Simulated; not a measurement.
# ZnC2: optical response, part 2 of 3

Aim: for ZnC2, find the equilibrium cell, relax to small forces and stress and compute the optical spectrum.

DFT LDA, scalar-relativistic, plane waves, PAW. The cell was made up by rule, so the compound may not exist in this form.

### 4 Relaxing cell and atoms

Input file input.yaml:

```yaml
crystal:
  lattice:
    - [-1.9546226357, 1.9546226357, 2.4970689246]
    - [1.9546226357, -1.9546226357, 2.4970689246]
    - [1.9546226357, 1.9546226357, -2.4970689246]
  atoms:
    - { symbol: Zn, position: [0.0, 0.0, 0.0] }
    - { symbol: C, position: [0.623865147, 0.623865147, 0.0] }
    - { symbol: C, position: [0.376134853, 0.376134853, 0.0] }
basis:
  ecutwfc: 420
kpoints:
  mp_grid: { grid: [8, 8, 8] }
hamiltonian:
  xc: lda
scf:
  occupations: { method: gaussian, width: 0.02 }
output:
  forces: true
  stress: true
  eigenvalues: true
relax:
  adjacent_minimum: "off"
  f_tol: 0.005
  max_steps: 80
  cell: { stress_tol: 0.05 }
```

What it wrote:

```text
Warning: RAYON_NUM_THREADS=1 ignored (pool sized by the plan → 1); use --threads N
Engine: dft, aarch64-unknown-linux-gnu
Pseudopotentials: kind: paw
Pseudopotential: Zn, paw, valence charge 12, recommended cutoff 420 eV (normal), Zn.paw
Pseudopotential: C, paw, valence charge 4, recommended cutoff 420 eV (normal), C.paw
Functional definition: SPW92
  exchange = slater_x
  correlation = pw_c
Crystal: 3 atoms, lattice volume = 38.161 Å³
Basis set: ecut = 420 eV, 765 PW (Γ)
Bands: 14, of which v1, the nominal top of the filled ones, is band 10 counted from 1 (9 counted from 0)
Symmetry: 16 space group operations
Space group: I4/mmm (ITA 139), of the structure as read, at distance tolerance 3.4e-5 Å
k-points: 59 of 512
Non-local potential: Zn, projectors of the file, l = 0: 2, l = 1: 2, l = 2: 3, l = 3: 1
Non-local potential: C, projectors of the file, l = 0: 2, l = 1: 2, l = 2: 1
PAW form: soft (Blöchl's): semilocal exchange-correlation on the pseudo side does not see the compensation charge
PAW frozen core: Zn, regenerated for the run's functional, and the local potential with it (the file was generated under x = pbe(κ = 0.804, μ = 0.2195149727645171), c = pbe(β = 0.06672455060314922))
PAW frozen core: C, regenerated for the run's functional, and the local potential with it (the file was generated under x = pbe(κ = 0.804, μ = 0.2195149727645171), c = pbe(β = 0.06672455060314922))
PAW one-centre angular grid: Zn, 590 points (default); XC on 64 Gauss nodes
PAW one-centre angular grid: C, 110 points (default); XC on 64 Gauss nodes
Initial density: superposition of atomic densities (neutral atoms: chi_scale 0, normalization atom), corrected by the library's trained network
Initial wavefunctions: pseudopotential atomic-orbital guess
Functional: x = slater, c = lda
SCF iter   1: F=—  HF=-3729.110858 eV  |F-HF|=—  |Δ(HF+E_count)|=         —  Δρ=8.02e-3  dr2=2.75e-2  ethr=1.77e-3  ⟨swp⟩=6.0  Hψ=4456  notcnv=0
preconditioner: auto → none  [insulator: Δε(μ)=3.315 eV  Ē_g=11.705 eV  σ=0.020 eV  W_gap=1.00  n_scr=12 (ndim 8)  ℏωp=26.9 eV  f_vac=0.000  D(μ)=0.00/eV (n_scr^D=0)  ε∞_Penn≈6.3]
SCF iter   2: F=—  HF=-3729.102467 eV  |F-HF|=—  |Δ(HF+E_count)|=   8.39e-3  Δρ=2.94e-3  dr2=2.80e-3  ethr=1.37e-4  ⟨swp⟩=2.2  Hψ=1602  notcnv=0
SCF iter   3: F=—  HF=-3729.101500 eV  |F-HF|=—  |Δ(HF+E_count)|=   9.67e-4  Δρ=9.19e-4  dr2=1.38e-4  ethr=1.40e-5  ⟨swp⟩=2.2  Hψ=1385  notcnv=0
SCF iter   4: F=—  HF=-3729.101479 eV  |F-HF|=—  |Δ(HF+E_count)|=   2.15e-5  Δρ=3.24e-4  dr2=2.54e-5  ethr=6.89e-7  ⟨swp⟩=2.0  Hψ=1367  notcnv=0
SCF iter   5: F=—  HF=-3729.101459 eV  |F-HF|=—  |Δ(HF+E_count)|=   2.04e-5  Δρ=3.28e-5  dr2=2.85e-7  ethr=1.27e-7  ⟨swp⟩=2.0  Hψ=1340  notcnv=0
SCF iter   6: F=-3729.101458 eV  HF=-3729.101458 eV  |F-HF|=9.42e-9  |Δ(HF+E_count)|=   1.11e-7  Δρ=5.29e-6  dr2=1.17e-8  ethr=5.00e-10  ⟨swp⟩=6.0  Hψ=3931  notcnv=0
SCF 1 converged in 6 iterations: F = -3729.101458 eV  dr2 = 1.17e-8
relax step   1: F+E_penalty+E_count = -3729.10145844 eV  Δ(F+E_penalty+E_count) = +0.000e0 eV  max|allowed force component| = 2.688e-2 eV/Å  Δτ_max = 0.0000 Å  P = -0.054 GPa  Ω = 38.161 Å³  (6 SCF iters, dr2 threshold 1.00e-7 eV, accepted)
Crystal: 3 atoms, lattice volume = 38.221 Å³
Initial density: handed on by an earlier stage of this run
Initial wavefunctions: those handed on with the density
iter 1 solved again at ethr=2.60e-8 eV; its pass at ethr=3.10e-3 eV (dr2=5.19e-6 eV) is discarded
SCF iter   1: F=—  HF=-3729.101348 eV  |F-HF|=—  |Δ(HF+E_count)|=         —  Δρ=1.23e-4  dr2=3.90e-6  ethr=2.60e-8  ⟨swp⟩=2.8  Hψ=5475  notcnv=0
preconditioner: auto → none  [insulator: Δε(μ)=3.367 eV  Ē_g=11.667 eV  σ=0.020 eV  W_gap=1.00  n_scr=12 (ndim 8)  ℏωp=26.9 eV  f_vac=0.000  D(μ)=0.00/eV (n_scr^D=0)  ε∞_Penn≈6.3]
SCF iter   2: F=—  HF=-3729.101347 eV  |F-HF|=—  |Δ(HF+E_count)|=   8.29e-7  Δρ=4.71e-5  dr2=4.59e-7  ethr=1.95e-8  ⟨swp⟩=2.5  Hψ=1360  notcnv=0
iter 3 did not close the SCF: its close was put off for the readings that it lacked (scf_convergence_deferred on its scf_iter line)
SCF iter   3: F=-3729.101347 eV  HF=-3729.101347 eV  |F-HF|=1.00e-7  |Δ(HF+E_count)|=   5.35e-9  Δρ=1.96e-5  dr2=7.63e-8  ethr=2.29e-9  ⟨swp⟩=2.0  Hψ=1348  notcnv=0
iter 4 did not close the SCF: its close was put off for the readings that it lacked (scf_convergence_deferred on its scf_iter line)
SCF iter   4: F=-3729.101347 eV  HF=-3729.101347 eV  |F-HF|=1.06e-10  |Δ(HF+E_count)|=   2.63e-8  Δρ=4.74e-6  dr2=3.12e-9  ethr=3.81e-10  ⟨swp⟩=2.0  Hψ=1312  notcnv=0
iter 5 did not close the SCF: its close was put off for the readings that it lacked (scf_convergence_deferred on its scf_iter line)
SCF iter   5: F=-3729.101347 eV  HF=-3729.101347 eV  |F-HF|=6.82e-12  |Δ(HF+E_count)|=  5.83e-10  Δρ=3.19e-7  dr2=1.44e-11  ethr=1.56e-11  ⟨swp⟩=2.4  Hψ=1417  notcnv=0
SCF iter   6: F=-3729.101347 eV  HF=-3729.101347 eV  |F-HF|=1.36e-12  |Δ(HF+E_count)|=  7.73e-12  Δρ=3.62e-8  dr2=2.36e-13  ethr=1.00e-12  ⟨swp⟩=1.0  Hψ=1888  notcnv=0
SCF 2 converged in 6 iterations: F = -3729.101347 eV  dr2 = 2.36e-13
relax step   2: F+E_penalty+E_count = -3729.10134738 eV  Δ(F+E_penalty+E_count) = +1.111e-4 eV  max|allowed force component| = 1.559e-3 eV/Å  Δτ_max = 0.0001 Å  P = -0.047 GPa  Ω = 38.221 Å³  energy of the carried Pulay correction = -1.463e-4 eV  (6 SCF iters, dr2 threshold 2.63e-7 eV, accepted)
Crystal: 3 atoms, lattice volume = 38.246 Å³
iter 1 solved again at ethr=1.05e-8 eV; its pass at ethr=3.10e-3 eV (dr2=2.10e-6 eV) is discarded
SCF iter   1: F=—  HF=-3729.101300 eV  |F-HF|=—  |Δ(HF+E_count)|=         —  Δρ=1.26e-4  dr2=2.36e-6  ethr=1.05e-8  ⟨swp⟩=3.0  Hψ=5425  notcnv=0
preconditioner: auto → none  [insulator: Δε(μ)=3.368 eV  Ē_g=11.669 eV  σ=0.020 eV  W_gap=1.00  n_scr=12 (ndim 8)  ℏωp=26.9 eV  f_vac=0.000  D(μ)=0.00/eV (n_scr^D=0)  ε∞_Penn≈6.3]
SCF iter   2: F=—  HF=-3729.101299 eV  |F-HF|=—  |Δ(HF+E_count)|=   4.03e-7  Δρ=3.59e-5  dr2=1.48e-7  ethr=1.05e-8  ⟨swp⟩=2.0  Hψ=1182  notcnv=0
iter 3 did not close the SCF: its close was put off for the readings that it lacked (scf_convergence_deferred on its scf_iter line)
SCF iter   3: F=-3729.101299 eV  HF=-3729.101299 eV  |F-HF|=3.58e-8  |Δ(HF+E_count)|=   4.99e-8  Δρ=2.46e-5  dr2=8.24e-8  ethr=7.41e-10  ⟨swp⟩=2.0  Hψ=1339  notcnv=0
iter 4 did not close the SCF: its close was put off for the readings that it lacked (scf_convergence_deferred on its scf_iter line)
SCF iter   4: F=-3729.101299 eV  HF=-3729.101299 eV  |F-HF|=7.78e-11  |Δ(HF+E_count)|=   1.07e-8  Δρ=1.35e-6  dr2=2.11e-10  ethr=4.12e-10  ⟨swp⟩=2.2  Hψ=1159  notcnv=0
iter 5 did not close the SCF: its close was put off for the readings that it lacked (scf_convergence_deferred on its scf_iter line)
SCF iter   5: F=-3729.101299 eV  HF=-3729.101299 eV  |F-HF|=0.00e0  |Δ(HF+E_count)|=  2.44e-10  Δρ=1.70e-7  dr2=4.45e-12  ethr=1.05e-12  ⟨swp⟩=2.0  Hψ=1343  notcnv=0
SCF iter   6: F=-3729.101299 eV  HF=-3729.101299 eV  |F-HF|=9.09e-13  |Δ(HF+E_count)|=  9.09e-13  Δρ=1.18e-8  dr2=2.37e-14  ethr=1.00e-12  ⟨swp⟩=1.0  Hψ=1890  notcnv=0
SCF 3 converged in 6 iterations: F = -3729.101299 eV  dr2 = 2.37e-14
relax step   3: F+E_penalty+E_count = -3729.10129932 eV  Δ(F+E_penalty+E_count) = +4.806e-5 eV  max|allowed force component| = 6.380e-4 eV/Å  Δτ_max = 0.0002 Å  P = +0.025 GPa  Ω = 38.246 Å³  energy of the carried Pulay correction = -2.052e-4 eV  (6 SCF iters, dr2 threshold 8.95e-8 eV, accepted)
Crystal: 3 atoms, lattice volume = 38.254 Å³
iter 1 solved again at ethr=3.63e-9 eV; its pass at ethr=3.10e-3 eV (dr2=7.26e-7 eV) is discarded
SCF iter   1: F=—  HF=-3729.101280 eV  |F-HF|=—  |Δ(HF+E_count)|=         —  Δρ=4.19e-5  dr2=7.33e-7  ethr=3.63e-9  ⟨swp⟩=2.1  Hψ=4744  notcnv=0
preconditioner: auto → none  [insulator: Δε(μ)=3.368 eV  Ē_g=11.669 eV  σ=0.020 eV  W_gap=1.00  n_scr=12 (ndim 8)  ℏωp=26.8 eV  f_vac=0.000  D(μ)=0.00/eV (n_scr^D=0)  ε∞_Penn≈6.3]
SCF iter   2: F=—  HF=-3729.101280 eV  |F-HF|=—  |Δ(HF+E_count)|=   2.38e-7  Δρ=1.14e-5  dr2=5.06e-8  ethr=3.63e-9  ⟨swp⟩=2.2  Hψ=1163  notcnv=0
iter 3 did not close the SCF: its close was put off for the readings that it lacked (scf_convergence_deferred on its scf_iter line)
SCF iter   3: F=-3729.101280 eV  HF=-3729.101280 eV  |F-HF|=5.56e-9  |Δ(HF+E_count)|=   1.84e-8  Δρ=5.35e-6  dr2=4.88e-9  ethr=2.53e-10  ⟨swp⟩=2.0  Hψ=1411  notcnv=0
iter 4 did not close the SCF: its close was put off for the readings that it lacked (scf_convergence_deferred on its scf_iter line)
SCF iter   4: F=-3729.101280 eV  HF=-3729.101280 eV  |F-HF|=2.34e-10  |Δ(HF+E_count)|=   1.71e-9  Δρ=8.59e-7  dr2=2.12e-10  ethr=2.44e-11  ⟨swp⟩=2.0  Hψ=1307  notcnv=0
iter 5 did not close the SCF: its close was put off for the readings that it lacked (scf_convergence_deferred on its scf_iter line)
SCF iter   5: F=-3729.101280 eV  HF=-3729.101280 eV  |F-HF|=0.00e0  |Δ(HF+E_count)|=  1.05e-10  Δρ=1.55e-7  dr2=4.74e-12  ethr=1.06e-12  ⟨swp⟩=2.0  Hψ=1329  notcnv=0
SCF iter   6: F=-3729.101280 eV  HF=-3729.101280 eV  |F-HF|=4.55e-13  |Δ(HF+E_count)|=  4.55e-13  Δρ=2.46e-8  dr2=1.36e-13  ethr=1.00e-12  ⟨swp⟩=1.3  Hψ=1915  notcnv=0
SCF 4 converged in 6 iterations: F = -3729.101280 eV  dr2 = 1.36e-13
relax step   4: F+E_penalty+E_count = -3729.10127968 eV  Δ(F+E_penalty+E_count) = +1.964e-5 eV  max|allowed force component| = 7.394e-4 eV/Å  Δτ_max = 0.0000 Å  P = -0.005 GPa  Ω = 38.254 Å³  energy of the carried Pulay correction = -2.255e-4 eV  (6 SCF iters, dr2 threshold 9.82e-9 eV, accepted)
Initial wavefunctions: pseudopotential atomic-orbital guess (no wavefunctions were taken with the density)
iter 1 solved again at ethr=9.24e-8 eV; its pass at ethr=3.10e-3 eV (dr2=1.85e-5 eV) is discarded
SCF iter   1: F=—  HF=-3729.101481 eV  |F-HF|=—  |Δ(HF+E_count)|=         —  Δρ=1.12e-5  dr2=7.99e-9  ethr=9.24e-8  ⟨swp⟩=3.4  Hψ=6792  notcnv=0
preconditioner: auto → none  [insulator: Δε(μ)=3.369 eV  Ē_g=11.669 eV  σ=0.020 eV  W_gap=1.00  n_scr=12 (ndim 8)  ℏωp=26.8 eV  f_vac=0.000  D(μ)=0.00/eV (n_scr^D=0)  ε∞_Penn≈6.3]
SCF iter   2: F=—  HF=-3729.101480 eV  |F-HF|=—  |Δ(HF+E_count)|=   1.06e-6  Δρ=5.69e-6  dr2=2.37e-9  ethr=4.00e-11  ⟨swp⟩=2.9  Hψ=1721  notcnv=0
SCF iter   3: F=—  HF=-3729.101480 eV  |F-HF|=—  |Δ(HF+E_count)|=   1.27e-9  Δρ=1.89e-6  dr2=2.56e-10  ethr=1.18e-11  ⟨swp⟩=2.3  Hψ=1359  notcnv=0
iter 4 did not close the SCF: its close was put off for the readings that it lacked (scf_convergence_deferred on its scf_iter line)
SCF iter   4: F=-3729.101480 eV  HF=-3729.101480 eV  |F-HF|=2.27e-12  |Δ(HF+E_count)|=  5.78e-11  Δρ=3.41e-7  dr2=1.08e-11  ethr=1.28e-12  ⟨swp⟩=2.0  Hψ=1337  notcnv=0
iter 5 did not close the SCF: its close was put off for the readings that it lacked (scf_convergence_deferred on its scf_iter line)
SCF iter   5: F=-3729.101480 eV  HF=-3729.101480 eV  |F-HF|=4.55e-13  |Δ(HF+E_count)|=  2.27e-12  Δρ=1.11e-7  dr2=1.52e-12  ethr=1.00e-12  ⟨swp⟩=1.0  Hψ=826  notcnv=0
iter 6 did not close the SCF: its close was put off for the readings that it lacked (scf_convergence_deferred on its scf_iter line)
SCF iter   6: F=-3729.101480 eV  HF=-3729.101480 eV  |F-HF|=4.55e-13  |Δ(HF+E_count)|=    0.00e0  Δρ=5.75e-9  dr2=1.33e-14  ethr=1.00e-12  ⟨swp⟩=1.0  Hψ=826  notcnv=0
iter 7 did not close the SCF: its close was put off for the readings that it lacked (scf_convergence_deferred on its scf_iter line)
SCF iter   7: F=-3729.101480 eV  HF=-3729.101480 eV  |F-HF|=9.09e-13  |Δ(HF+E_count)|=    0.00e0  Δρ=1.49e-9  dr2=1.40e-15  ethr=1.00e-12  ⟨swp⟩=1.0  Hψ=826  notcnv=0
SCF iter   8: F=-3729.101480 eV  HF=-3729.101480 eV  |F-HF|=0.00e0  |Δ(HF+E_count)|=  9.09e-13  Δρ=2.57e-10  dr2=1.55e-17  ethr=1.00e-12  ⟨swp⟩=2.4  Hψ=2453  notcnv=0
SCF 5 converged in 8 iterations: F = -3729.101480 eV  dr2 = 1.55e-17
relax step   5: F+E_penalty+E_count = -3729.10148023 eV  Δ(F+E_penalty+E_count) = -2.006e-4 eV  max|allowed force component| = 7.753e-4 eV/Å  Δτ_max = 0.0000 Å  P = +0.002 GPa  Ω = 38.254 Å³  stress off target by 2.79e-2 GPa  SCF on the basis re-selected at this cell (its energy is not comparable with the rows above)  (8 SCF iters)
basis re-selected at this cell: Δ(F+E_penalty+E_count) = -2.006e-4 eV, ΔP = +0.006 GPa vs the last step (what re-selecting the basis moved, of the pressure what is left beyond the Pulay correction that the steps carried, after the strain that the cell walked since its last selection, with what the two solves' SCF thresholds leave and, on support functions, any second-order correction that the steps lacked; it is no measure of the basis error at this ecutwfc). This SCF's stress stands 2.79e-2 GPa from its target on what of the cell is left free (relax.cell.stress_tol is 5.00e-2 GPa) and its largest allowed force component is 7.75e-4 eV/Å (relax.f_tol is 5.00e-3 eV/Å): within both
SCF converged after 8 iterations
Free energy (F): -3729.101480 eV
Harris-Foulkes:  -3729.101480 eV  (|F-HF|=0.00e0)
Internal energy: -3729.101480 eV  (E = F + TS)
E sigma→0 (E₀):  -3729.101480 eV
Fermi energy:    6.471277 eV
--- Per-component energies (eV) ---
  E_band       = -11.240162
  E_kinetic    = 304.910752
  E_local      = -2071.027530  (includes V_loc(G=0)·N_el)
  E_nonlocal   = 673.352528
  E_hartree    = 829.245428
  E_xc         = -228.404082
  E_vxc        = -168.712172  (∫ρ·V_xc dr)
  E_paw        = -1936.872745  (= ΣΔE_a)
  E_vpaw       = -408.254223  (= ΣTr[D̂ρ^β])
  E_aug_tail   = -0.000373  (compensation charges beyond the density's cutoff)
  E_ewald      = -1301.988265
  E_core_change = 1.682806  (= ΣΔE_core)
  E_smearing   = -0.000000  (= −TS)
  E_closure    = 0.000000  (closes the sum)
  Σ components = -3729.101480   (vs F -3729.101480, Δ=0.00e0)
--- Forces (eV/Å), atoms counted from 1 ---
  atom   1  Zn     0.00000000     0.00000000     0.00000000
  atom   2  C      0.00000000     0.00000000    -0.00077531
  atom   3  C      0.00000000     0.00000000     0.00077531
  max |Σ_I F_I| component: 2.78e-16 eV/Å
--- Stress (GPa, compression-positive) ---
        0.016243       0.000000      -0.000000
        0.000000       0.016243      -0.000000
        0.000000       0.000000      -0.027926
  P = ⅓ Tr σ = 0.0015 GPa (0.015 kbar)
--- Band table (eV; the first three rows and the last of 59) ---
  k-point 0: bands = ["-8.6828", "-2.1322", "-1.0093", "-1.0093", "-0.8230", "-0.7998", "0.8448", "1.4590", "4.1302", "4.1302", "9.6305", "9.6305", "12.9807", "14.1839"]
  k-point 1: bands = ["-8.5699", "-2.1162", "-1.0247", "-0.9940", "-0.8547", "-0.7932", "0.6151", "1.2539", "4.0882", "4.2759", "9.3454", "10.0719", "12.4600", "13.4998"]
  k-point 2: bands = ["-8.2896", "-2.0735", "-1.0623", "-0.9384", "-0.9054", "-0.7727", "0.3269", "0.7864", "3.8986", "3.9630", "8.7818", "11.1731", "11.6925", "12.9835"]
  k-point 58: bands = ["-7.6183", "-1.8668", "-1.4988", "-0.9054", "-0.7753", "-0.7753", "-0.7425", "1.9459", "1.9459", "2.6867", "10.0282", "11.8830", "12.6225", "12.6225"]
--- Relaxed structure (4 steps of the walk, 4 accepted, 1 SCFs on fresh bases) ---
  F+E_penalty+E_count = -3729.10148023 eV   max|allowed force component| = 7.753e-4 eV/Å   (the final SCF, on the basis selected at the relaxed cell)
  cell:  # Å, volume = 38.2542 Å³
    - [-1.9575295650168874, 1.9575295650168874, 2.4957573729715787]
    - [1.9575295650168874, -1.9575295650168874, 2.4957573729715787]
    - [1.9575295650168874, 1.9575295650168874, -2.4957573729715787]
  atoms:
    - { symbol: Zn, position: [-2.93982762638927e-21, -2.9398276263895406e-21, -2.3580979937918176e-34] }
    - { symbol: C, position: [0.6238807188574893, 0.6238807188574893, 1.6656435568951555e-34] }
    - { symbol: C, position: [0.37611928114251064, 0.37611928114251064, 1.7870369063538844e-34] }
```

Wall time 10 s (1 thread of an Arm CPU, shared host); peak memory 0.32 GiB.

The steps of the relaxation:

| step | energy from step 1 (eV/cell) | largest force component (eV/Å) | pressure (GPa) | volume (Å³) |
| --- | --- | --- | --- | --- |
| 1 | 0.0000 | 0.0269 | -0.05 | 38.16 |
| 2 | 0.0001 | 0.0016 | -0.05 | 38.22 |
| 3 | 0.0002 | 0.0006 | 0.03 | 38.25 |
| 4 | 0.0002 | 0.0007 | 0.00 | 38.25 |
| 5 | 0.0000 | 0.0008 | 0.00 | 38.25 |

Step 1 is the start. Step 5 repeats the geometry before it on a plane-wave basis chosen anew for that cell, so its energy need not be comparable with the rows above.

Lengths and angles in the start's conventional setting:

|  | before | after | change |
| --- | --- | --- | --- |
| a (Å) | 3.909 | 3.915 | +0.1 % |
| b (Å) | 3.909 | 3.915 | +0.1 % |
| c (Å) | 4.994 | 4.992 | -0.1 % |
| volume (Å³/atom) | 12.72 | 12.75 | +0.2 % |
| shortest distance (Å) | 1.237 | 1.237 | 0.0 % |
| space group (0.01 Å) | I4/mmm | I4/mmm | same |

The run keeps the 16 symmetry operations of the start, so it could not have lowered the symmetry.

It is a trial structure (swap of Ca by Zn in CaC2), so another structure or a mixture of phases may lie lower.

### 5 Tight relaxation for the response runs


Input file input.yaml:

```yaml
crystal:
  lattice:
    - [-1.957529565, 1.957529565, 2.495757373]
    - [1.957529565, -1.957529565, 2.495757373]
    - [1.957529565, 1.957529565, -2.495757373]
  atoms:
    - { symbol: Zn, position: [0.0, 0.0, 0.0] }
    - { symbol: C, position: [0.6238807189, 0.6238807189, 0.0] }
    - { symbol: C, position: [0.3761192811, 0.3761192811, 0.0] }
basis:
  ecutwfc: 420
kpoints:
  mp_grid: { grid: [8, 8, 8] }
hamiltonian:
  xc: lda
scf:
  occupations: { method: fixed }
output:
  forces: true
  stress: true
  eigenvalues: true
relax:
  adjacent_minimum: "off"
  f_tol: 0.001
  max_steps: 60
  cell: { stress_tol: 0.01 }
```

What it wrote (excerpt; [...] marks lines left out):

```text
Warning: RAYON_NUM_THREADS=1 ignored (pool sized by the plan → 1); use --threads N
[...]
[... 4 set-up lines as earlier in the session ...]
[...]
Crystal: 3 atoms, lattice volume = 38.254 Å³
Basis set: ecut = 420 eV, 765 PW (Γ)
[...]
  cell:  # Å, volume = 38.2719 Å³
    - [-1.9580568462886256, 1.9580568462886256, 2.4955690698650224]
    - [1.9580568462886256, -1.9580568462886256, 2.4955690698650224]
    - [1.9580568462886256, 1.9580568462886256, -2.4955690698650224]
  atoms:
    - { symbol: Zn, position: [3.535303536587777e-24, 3.53530353661833e-24, 3.055338404037744e-35] }
    - { symbol: C, position: [0.6238861176324767, 0.6238861176324767, -1.2204948606930124e-35] }
    - { symbol: C, position: [0.37611388236752324, 0.37611388236752324, -3.513917893357264e-35] }
```

It took 8.4 s on 1 thread of an Arm CPU, shared host; peak memory 0.31 GiB.

The steps of the relaxation:

```csv
step,E - E(step 1) (eV/cell),largest force component (eV/Å),pressure (GPa),volume (Å³)
1,0.0000,0.0008,0.00,38.25
2,0.0000,0.0006,-0.01,38.27
3,0.0000,0.0001,0.00,38.27
4,0.0000,0.0000,0.00,38.27
```

Step 1 is the start. Step 4 repeats the geometry before it on a plane-wave basis chosen anew for that cell, so its energy need not be comparable with the rows above.

Lengths and angles in the start's conventional setting:

|  | before | after | change |
| --- | --- | --- | --- |
| a (Å) | 3.915 | 3.916 | 0.0 % |
| b (Å) | 3.915 | 3.916 | 0.0 % |
| c (Å) | 4.992 | 4.991 | 0.0 % |
| volume (Å³/atom) | 12.75 | 12.76 | 0.0 % |
| shortest distance (Å) | 1.237 | 1.237 | 0.0 % |
| space group (0.01 Å) | I4/mmm | I4/mmm | same |

Forces and stress were held to the start's 16 operations: a distortion of lower symmetry was not tested.

(Part 2 of 3 ends here.)
